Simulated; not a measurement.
# AlBSb2: the cost of one run

Program: an electronic-structure code. Level of theory: reference: DFT, PBE, plane waves, PAW. These are calculated values, not measurements.

2 further runs of the same task are left out: 2 for a known fault of the program. Runs told in other sessions of the task aren't counted.

## Step 1: The structure to begin with

It takes space group R3m (No. 160, trigonal). The conventional cell has a = 4.030 Å, b = 4.030 Å, c = 20.267 Å, α = 90.00°, β = 90.00°, γ = 120.00°. Around B (site symmetry 3m) lie 4 Sb at 2.29 to 2.43 Å. Al (site symmetry 3m) is surrounded by 4 Sb at 2.57 to 2.67 Å. Sb (site symmetry 3m) is surrounded by 3 B at 2.43 Å and 1 Al at 2.67 Å. Sb (site symmetry 3m) is surrounded by 1 B at 2.29 Å and 3 Al at 2.57 Å.

Coordinates:

```cif
data_structure
_symmetry_space_group_name_H-M 'R3m:H'
_symmetry_Int_Tables_number 160
_cell_length_a 4.0301
_cell_length_b 4.0301
_cell_length_c 20.2667
_cell_angle_alpha 90.000
_cell_angle_beta 90.000
_cell_angle_gamma 120.000
_cell_volume 285.06
loop_
_atom_site_label
_atom_site_type_symbol
_atom_site_symmetry_multiplicity
_atom_site_Wyckoff_symbol
_atom_site_fract_x
_atom_site_fract_y
_atom_site_fract_z
_atom_site_occupancy
B1 B 3 a 0.00000 0.00000 0.00137 1
Al1 Al 3 a 0.33333 0.66667 0.16782 1
Sb1 Sb 3 a 0.33333 0.66667 0.29979 1
Sb2 Sb 3 a 0.00000 0.00000 0.11436 1
```

## Step 2: Reference

Input file input.yaml:

```yaml
crystal:
  lattice:
    - [2.0150297982, 1.1633779965, 6.7555684055]
    - [-2.0150297982, 1.1633779965, 6.7555684055]
    - [0.0, -2.3267559929, 6.7555684055]
  atoms:
    - { symbol: B, position: [0.9986268321, -0.0013731679, -0.0013731679] }
    - { symbol: Al, position: [0.4988472627, 0.4988472627, 0.4988472627] }
    - { symbol: Sb, position: [0.3668812454, 0.3668812454, 0.3668812454] }
    - { symbol: Sb, position: [0.8856446597, 0.8856446597, 0.8856446597] }
kpoints:
  mp_grid: { grid: [6, 6, 6] }
hamiltonian:
  xc: pbe
scf:
  occupations: { method: fermi_dirac, width: 0.02 }
  n_extra_bands: 5
output:
  forces: true
  stress: true
  eigenvalues: true
  write_density: true
  write_potential: true
  elf: true
  volumetric_format: npy
```

Command:

```bash
> dft run input.yaml --threads 4 --pin off --max-ram 3686MiB --backend cpu --events-out ev --progress --plain --runs-dir out
```

**Question.** How long does this run take on 4 threads of Arm Neoverse N1, shared host, and how much memory does it need?

About 4 s, with a peak of 0.38 GiB.
